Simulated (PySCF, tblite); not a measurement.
# C6H11GeNS: geometry, infrared bands and NMR shifts

Wanted: the infrared bands and NMR shifts of C6H11GeNS (`C/N=C/[C@H](S)C#C[CH2][GeH3]`), by calculation.

The runs use tblite 0.8.0 and PySCF 2.14.0, with density-fitted response routines of our own; the level of theory stands in each step. All values are computed, except where a source is named. Atoms are numbered from 0 throughout.

**1. Starting geometry**

20 atoms, charge 0, multiplicity 1; geometry from: force field or distance geometry start.

Bonds of the start (Å): C0–N1 1.43, N1–C2 1.28, C2–C3 1.49, C3–S4 1.84, C3–C5 1.46, C5–C6 1.21, C6–C7 1.47, C7–Ge8 1.94, C0–H9 1.12, C0–H10 1.11, C0–H11 1.11, C2–H12 1.09, C3–H13 1.11, S4–H14 1.41, C7–H15 1.10, C7–H16 1.11, Ge8–H17 1.54, Ge8–H18 1.55, Ge8–H19 1.55.

**2. Geometry optimisation with GFN2-xTB**

Job settings and geometry (Å):

```
{"job": {"kind": "relax", "xc": "GFN2-xTB", "basis": "xTB"}, "charge": 0, "multiplicity": 1}
C     -2.697700     1.563600     0.628400
N     -1.857400     0.409400     0.576000
C     -1.913500    -0.459800    -0.366400
C     -1.020300    -1.647400    -0.396700
S     -1.286800    -2.678900     1.101300
C      0.378400    -1.233000    -0.447800
C      1.535700    -0.874800    -0.493100
C      2.935900    -0.435800    -0.535200
Ge     3.068700     1.366100     0.160800
H     -3.776300     1.254300     0.677000
H     -2.471600     2.157900     1.534300
H     -2.540000     2.195700    -0.266700
H     -2.644700    -0.324700    -1.167400
H     -1.236100    -2.267900    -1.290600
H     -2.613800    -2.981800     0.735300
H      3.283400    -0.457100    -1.577600
H      3.554800    -1.118000     0.078500
H      4.539800     1.828900     0.105300
H      2.186700     2.320700    -0.691800
H      2.569700     1.393300     1.633100
```

Launch:

```
> OMP_NUM_THREADS=1 python probes_run.py task.json out
```

This one command runs all jobs of the session in turn.

The log of the run:

```text
step      E/eV     max force
  0    -719.07680    2.574
  1    -719.20096    2.347
  2    -719.27362    2.166
  3    -719.28448    1.532
  4    -719.31830    0.256
  5    -719.32646    0.199
  6    -719.33513    0.229
  7    -719.33755    0.150
  8    -719.34017    0.116
  9    -719.34201    0.124
 10    -719.34362    0.099
 11    -719.34473    0.072
 12    -719.34549    0.052
 13    -719.34596    0.056
 14    -719.34633    0.047
 15    -719.34667    0.040
 16    -719.34698    0.044
 17    -719.34722    0.036
 18    -719.34746    0.041
 19    -719.34778    0.049
 20    -719.34826    0.070
 21    -719.34889    0.074
 22    -719.34956    0.063
 23    -719.35028    0.075
 24    -719.35123    0.100
 25    -719.35269    0.178
 26    -719.35490    0.240
 27    -719.35803    0.242
 28    -719.36233    0.198
 29    -719.36832    0.259
 30    -719.37526    0.448
 31    -719.35950    0.881
 32    -719.38613    0.314
 33    -719.39293    0.240
 34    -719.40819    0.607
 35    -719.41734    0.161
 36    -719.42556    0.218
 37    -719.43841    0.489
 38    -719.44781    0.209
 39    -719.45551    0.241
 40    -719.46065    0.181
 41    -719.46412    0.147
 42    -719.46696    0.114
 43    -719.46914    0.099
 44    -719.47101    0.113
 45    -719.47294    0.107
 46    -719.47482    0.102
 47    -719.47638    0.083
 48    -719.47759    0.093
 49    -719.47870    0.104
 50    -719.47998    0.086
 51    -719.48104    0.085
 52    -719.48198    0.075
 53    -719.48278    0.079
 54    -719.48371    0.079
 55    -719.48482    0.110
 56    -719.48587    0.102
 57    -719.48653    0.064
 58    -719.48691    0.050
 59    -719.48725    0.041
 60    -719.48765    0.059
 61    -719.48813    0.058
 62    -719.48863    0.052
 63    -719.48914    0.049
 64    -719.48970    0.065
 65    -719.49026    0.060
 66    -719.49065    0.039
 67    -719.49084    0.032
 68    -719.49095    0.021
 69    -719.49104    0.024
 70    -719.49116    0.027
 71    -719.49129    0.035
 72    -719.49140    0.041
 73    -719.49149    0.035
 74    -719.49159    0.025
 75    -719.49168    0.021
 76    -719.49174    0.018
 77    -719.49177    0.013
 78    -719.49180    0.013
 79    -719.49183    0.013
 80    -719.49187    0.014
 81    -719.49191    0.014
 82    -719.49196    0.014
 83    -719.49200    0.016
 84    -719.49206    0.019
 85    -719.49213    0.021
 86    -719.49223    0.024
 87    -719.49234    0.029
 88    -719.49249    0.032
 89    -719.49265    0.027
 90    -719.49281    0.025
 91    -719.49294    0.027
 92    -719.49307    0.029
 93    -719.49324    0.028
 94    -719.49346    0.047
 95    -719.49372    0.040
 96    -719.49400    0.051
 97    -719.49439    0.043
 98    -719.49491    0.093
 99    -719.49594    0.111
100    -719.49745    0.088
101    -719.48627    0.733
102    -719.49896    0.090
103    -719.50006    0.089
104    -719.49901    0.594
105    -719.50399    0.103
106    -719.50611    0.125
107    -719.49828    0.782
108    -719.51023    0.142
109    -719.51213    0.168
110    -719.51057    0.600
111    -719.51806    0.229
112    -719.52031    0.185
113    -719.52788    0.493
114    -719.53297    0.457
115    -719.53655    0.123
116    -719.54158    0.368
117    -719.54612    0.384
118    -719.55256    0.266
119    -719.55809    0.166
120    -719.56178    0.209
121    -719.56406    0.155
122    -719.56603    0.154
123    -719.56801    0.138
124    -719.57076    0.217
125    -719.57309    0.166
126    -719.57660    0.156
127    -719.57970    0.213
128    -719.58245    0.163
129    -719.58586    0.144
130    -719.58979    0.108
131    -719.59212    0.129
132    -719.59342    0.174
133    -719.59513    0.101
134    -719.59695    0.114
135    -719.59844    0.086
136    -719.59922    0.069
137    -719.60024    0.084
138    -719.60152    0.092
139    -719.60316    0.107
140    -719.60477    0.109
141    -719.60649    0.092
142    -719.60826    0.103
143    -719.60977    0.102
144    -719.61070    0.063
145    -719.61131    0.125
146    -719.61192    0.076
147    -719.61296    0.052
148    -719.61376    0.059
149    -719.61481    0.060
150    -719.61537    0.052
151    -719.61590    0.048
152    -719.61632    0.038
153    -719.61661    0.029
154    -719.61674    0.019
155    -719.61681    0.019
156    -719.61688    0.017
157    -719.61694    0.021
158    -719.61699    0.017
159    -719.61703    0.016
160    -719.61708    0.015
161    -719.61714    0.027
162    -719.61723    0.033
163    -719.61732    0.027
164    -719.61742    0.023
165    -719.61752    0.021
166    -719.61761    0.027
167    -719.61768    0.025
168    -719.61773    0.014
169    -719.61777    0.013
170    -719.61780    0.017
171    -719.61784    0.021
172    -719.61789    0.019
173    -719.61795    0.017
174    -719.61800    0.013
175    -719.61805    0.015
176    -719.61809    0.015
177    -719.61813    0.015
178    -719.61817    0.013
179    -719.61821    0.012
180    -719.61824    0.013
181    -719.61826    0.012
182    -719.61829    0.014
183    -719.61832    0.016
184    -719.61836    0.012
185    -719.61839    0.010
186    -719.61841    0.009
```

Step by step: (not every step is listed)

```tsv
step	energy from step 0 (eV)	largest force (eV/Å)
0	0.0000	2.5743
1	-0.1242	2.3472
2	-0.1968	2.1657
3	-0.2077	1.5323
4	-0.2415	0.2560
5	-0.2497	0.1991
6	-0.2583	0.2287
7	-0.2607	0.1497
8	-0.2634	0.1158
25	-0.2759	0.1783
42	-0.3902	0.1141
59	-0.4104	0.0410
76	-0.4149	0.0185
93	-0.4164	0.0283
110	-0.4338	0.6000
127	-0.5029	0.2130
144	-0.5339	0.0633
161	-0.5403	0.0269
178	-0.5414	0.0129
181	-0.5415	0.0120
182	-0.5415	0.0144
183	-0.5415	0.0157
184	-0.5416	0.0118
185	-0.5416	0.0100
186	-0.5416	0.0091
```

Close pairs (by a distance rule), those that changed most:

```tsv
bond	before (Å)	after (Å)	change (Å)
S4–H14	1.409	1.331	-0.079
Ge8–H19	1.555	1.490	-0.065
Ge8–H18	1.554	1.491	-0.064
C7–Ge8	1.936	1.986	+0.049
Ge8–H17	1.543	1.502	-0.041
C6–C7	1.468	1.438	-0.030
N1–C2	1.283	1.254	-0.029
C0–H9	1.123	1.099	-0.024
```

The end geometry stands in the next job.

**3. Harmonic vibrations with GFN2-xTB**

Job settings and geometry (Å):

```
{"job": {"kind": "ir", "xc": "GFN2-xTB", "basis": "xTB"}, "charge": 0, "multiplicity": 1}
C     -2.207227     1.638642     0.502459
N     -1.419264     0.514474     0.118845
C     -1.950957    -0.508778    -0.373753
C     -1.122855    -1.698173    -0.742591
S     -1.565892    -3.059148     0.447779
C      0.282318    -1.392634    -0.688016
C      1.422536    -1.052416    -0.533704
C      2.739284    -0.500294    -0.359072
Ge     2.516529     1.380191     0.238168
H     -3.283183     1.507999     0.321148
H     -2.034888     1.826369     1.563004
H     -1.844636     2.507237    -0.048294
H     -3.034122    -0.624862    -0.529025
H     -1.422536    -2.102217    -1.713940
H     -1.066335    -2.453467     1.522369
H      3.296103    -0.538078    -1.298161
H      3.293246    -1.073365     0.387890
H      3.857759     2.014882     0.469307
H      1.797174     2.176335    -0.796401
H      1.741799     1.447982     1.508954
```

The log of the run:

```text
mode    cm-1     km/mol
  1      -9.7      0.08
  2      21.5      0.87
  3      62.9      1.81
  4      79.5      1.19
  5      94.3      0.20
  6     118.4      0.25
  7     143.5      1.78
  8     202.6     14.28
  9     214.1     23.56
 10     237.2     10.46
 11     265.2      8.45
 12     317.9      4.66
 13     332.3      3.91
 14     385.0     11.05
 15     401.3      3.27
 16     446.8     29.34
 17     481.7     31.94
 18     609.9     44.50
 19     629.5      5.23
 20     666.9      4.34
 21     752.5    127.19
 22     765.1    389.62
 23     789.4     30.26
 24     847.1     82.41
 25     850.4     65.64
 26     860.8     53.37
 27     909.7      0.47
 28     987.5      3.37
 29    1079.0      3.86
 30    1085.2      6.56
 31    1087.3      9.33
 32    1135.8      2.96
 33    1143.5      1.66
 34    1147.3     20.73
 35    1190.0     33.05
 36    1279.5     16.66
 37    1317.2     17.78
 38    1389.8      0.94
 39    1411.4      1.71
 40    1454.6      3.41
 41    1470.5     12.79
 42    1746.5     44.20
 43    1972.7    257.50
 44    2076.5    401.18
 45    2109.8    426.37
 46    2389.6     53.14
 47    2444.0    118.45
 48    2825.2    112.00
 49    2884.4    100.20
 50    2933.7     15.76
 51    2934.6     24.98
 52    2946.6     30.40
 53    2986.9     15.07
 54    3003.5     18.85
```

Which atoms move in the most intense modes:

```tsv
cm⁻¹	km/mol	atoms
752	127.2	H16 26 %, C7 25 %, H15 25 %
765	389.6	H17 33 %, H19 31 %, H18 29 %
1973	257.5	H17 77 %, H18 12 %, H19 11 %
2076	401.2	H18 44 %, H19 33 %, H17 22 %
2110	426.4	H19 55 %, H18 43 %
2444	118.5	H14 97 %
2825	112.0	H12 93 %
2884	100.2	H9 93 %
```

**4. Shielding tensors: PBE0/pcSseg-1**

The job, as its differences from that of step 3:

```diff
@@ -1,2 +1,2 @@
-{"job": {"kind": "ir", "xc": "GFN2-xTB", "basis": "xTB"}, "charge": 0, "multiplicity": 1}
+{"job": {"kind": "nmr", "xc": "PBE0", "basis": "pcSseg-1"}, "charge": 0, "multiplicity": 1}
 C     -2.207227     1.638642     0.502459
```

Method: GIAO PBE0/pcSseg-1 NMR shielding, non-relativistic, gas phase.

The log of the run:

```text
coarse grid: 77128 points
cycle   1  E = -2763.9864807156  dE =  4.776e-01  |g| = 9.396e-01  |ddm| = 4.544e+00
cycle   2  E = -2763.9333935379  dE =  5.309e-02  |g| = 1.022e+00  |ddm| = 1.661e+00
cycle   3  E = -2764.0623403644  dE = -1.289e-01  |g| = 2.571e-01  |ddm| = 1.103e+00
cycle   4  E = -2764.0754097300  dE = -1.307e-02  |g| = 9.401e-02  |ddm| = 3.073e-01
cycle   5  E = -2764.0769649247  dE = -1.555e-03  |g| = 2.643e-02  |ddm| = 9.461e-02
cycle   6  E = -2764.0771147028  dE = -1.498e-04  |g| = 8.899e-03  |ddm| = 2.773e-02
cycle   7  E = -2764.0771326587  dE = -1.796e-05  |g| = 1.807e-03  |ddm| = 9.208e-03
cycle   8  E = -2764.0771334022  dE = -7.435e-07  |g| = 3.407e-04  |ddm| = 2.615e-03
final grid: 162120 points
cycle   9  E = -2764.0771486468  dE = -1.642e-08  |g| = 4.299e-04  |ddm| = 3.376e-03
cycle  10  E = -2764.0771485565  dE =  9.025e-08  |g| = 7.536e-04  |ddm| = 1.063e-03
cycle  11  E = -2764.0771486870  dE = -1.305e-07  |g| = 1.439e-04  |ddm| = 7.192e-04
cycle  12  E = -2764.0771486917  dE = -4.711e-09  |g| = 2.167e-05  |ddm| = 1.363e-04
cycle  13  E = -2764.0771486918  dE = -1.182e-10  |g| = 7.012e-06  |ddm| = 2.974e-05
converged SCF energy = -2764.0771486918

GIAO shielding tensors (ppm)
atom      isotropic    diamagn.    paramagn.     s11        s22        s33       span
  0 C      137.497     246.039    -108.542    113.192    120.654    178.645     65.453
  1 N      -97.808     333.273    -431.081   -455.216   -101.930    263.723    718.938
  2 C       23.272     255.362    -232.090    -81.028     53.576     97.268    178.296
  3 C      146.993     255.476    -108.482    136.582    146.566    157.831     21.249
  4 S      486.797    1055.717    -568.920    307.959    391.211    761.221    453.262
  5 C      103.207     267.849    -164.642      7.930     30.436    271.255    263.325
  6 C       90.027     267.077    -177.050      3.754     23.438    242.888    239.134
  7 C      185.829     259.104     -73.275    177.596    178.440    201.452     23.856
  8 Ge    1551.088    2756.700   -1205.612   1474.509   1513.671   1665.084    190.575
  9 H       28.521      27.982       0.539     25.665     26.836     33.062      7.397
 10 H       27.852      29.450      -1.598     24.649     26.944     31.963      7.314
 11 H       27.723      29.650      -1.927     24.032     27.421     31.715      7.683
 12 H       24.101      31.989      -7.887     22.316     24.634     25.353      3.037
 13 H       28.209      31.551      -3.343     23.378     26.589     34.659     11.281
 14 H       29.846      30.468      -0.622     23.694     29.419     36.426     12.732
 15 H       29.740      29.884      -0.144     23.837     27.830     37.553     13.716
 16 H       29.733      30.230      -0.497     23.961     28.097     37.142     13.181
 17 H       27.914      29.212      -1.297     20.904     22.313     40.527     19.623
 18 H       28.047      30.639      -2.592     22.037     23.578     38.527     16.490
 19 H       27.926      30.723      -2.797     21.704     23.737     38.336     16.632
```

Run time: 69 s. Hardware: 1 thread of Arm Neoverse V1, shared host; peak memory 1.2 GiB.

Shifts follow as δ = σ(reference) − σ, with reference shieldings (ppm) from runs at the same level and on the same kind of geometry: ¹H TMS 31.72, ¹³C TMS 186.9, ¹⁵N NH3 267.7, ³³S CS2 504, ⁷³Ge GeMe4 1331. The references are single molecules in the gas phase, so shifts against H2O, NH3, PH3, H3PO4 or CFCl3 are not on the usual liquid scales and can be off by tens of ppm. Atoms listed in one row are averaged.

```tsv
atoms	environment	σ (ppm)	δ (ppm)
C2	C=N carbon	23.3	163.7
C6	alkyne carbon	90.0	96.9
C5	alkyne carbon	103.2	83.7
C0	methyl carbon bonded to N	137.5	49.4
C3	propargylic sp3 CH bonded to S	147.0	39.9
C7	propargylic sp3 CH2 bonded to Ge	185.8	1.1
H12	hydrogen on a C=N carbon	24.10	7.62
H17, H18, H19	hydrogen on a germanium bonded to C	27.96	3.75
H9, H10, H11	hydrogen on a methyl carbon bonded to N	28.03	3.69
H13	hydrogen on a propargylic sp3 CH bonded to S	28.21	3.51
H16	hydrogen on a propargylic sp3 CH2 bonded to Ge	29.73	1.98
H15	hydrogen on a propargylic sp3 CH2 bonded to Ge	29.74	1.98
H14	hydrogen on a thiol sulfur	29.85	1.87
N1	imine nitrogen	-97.8	365.5
S4	thiol sulfur	487	17
Ge8	germanium bonded to C, 3 H	1551	-220
```

Charges from the same density, by scheme (e):

```tsv
atoms	Mulliken	IAO	Hirshfeld	ESP fit
C0	-0.10	-0.30	-0.07	-0.33
N1	-0.41	-0.26	-0.13	-0.08
C2	0.16	0.02	0.03	0.05
C3	-0.44	-0.19	-0.02	-0.08
S4	-0.06	-0.06	-0.05	-0.30
C5	0.11	-0.08	-0.08	-0.32
C6	-0.11	-0.03	-0.05	0.07
C7	-0.46	-0.51	-0.13	-0.34
Ge8	0.27	0.52	0.32	0.38
```

Mayer bond orders: C0–N1 1.00, N1–C2 1.93, C2–C3 0.96, C3–S4 1.03, C3–C5 1.00, C5–C6 2.59, C6–C7 1.12, C7–Ge8 0.91.

**5. What came out**

```
                                                              quantity                                         value
                             strongest single infrared mode (GFN2-xTB)                         2110 cm⁻¹, 426 km/mol
                                          zero-point energy (GFN2-xTB)                                 88.5 kcal/mol
                                ¹³C shifts against TMS (PBE0/pcSseg-1)        163.7, 96.9, 83.7, 49.4, 39.9, 1.1 ppm
¹H shifts against TMS (PBE0/pcSseg-1, means over atoms taken as alike)  7.62, 3.75, 3.69, 3.51, 1.98, 1.98, 1.87 ppm
                                ¹⁵N shifts against NH3 (PBE0/pcSseg-1)                                     365.5 ppm
                                ³³S shifts against CS2 (PBE0/pcSseg-1)                                        17 ppm
                             ⁷³Ge shifts against GeMe4 (PBE0/pcSseg-1)                                      -220 ppm
```

What this shows: Over 186 steps the energy fell by 0.542 eV; of the close pairs, S4–H14 changed most, 1.409 to 1.331 Å. The lowest mode is slightly imaginary (10i cm⁻¹), a soft motion within the noise of the Hessian, so the minimum is not strictly shown. The strongest single mode, at 2110 cm⁻¹, moves mainly H19 and H18. Unscaled tight-binding wavenumbers are off by several per cent, some by more. Its intensities can rank the bands wrongly. At PBE0/pcSseg-1: The largest span, 719 ppm, is at N1, where the paramagnetic term is -431 ppm. Spin-orbit coupling is left out, which matters for shieldings and couplings at and beside the heavy atoms.
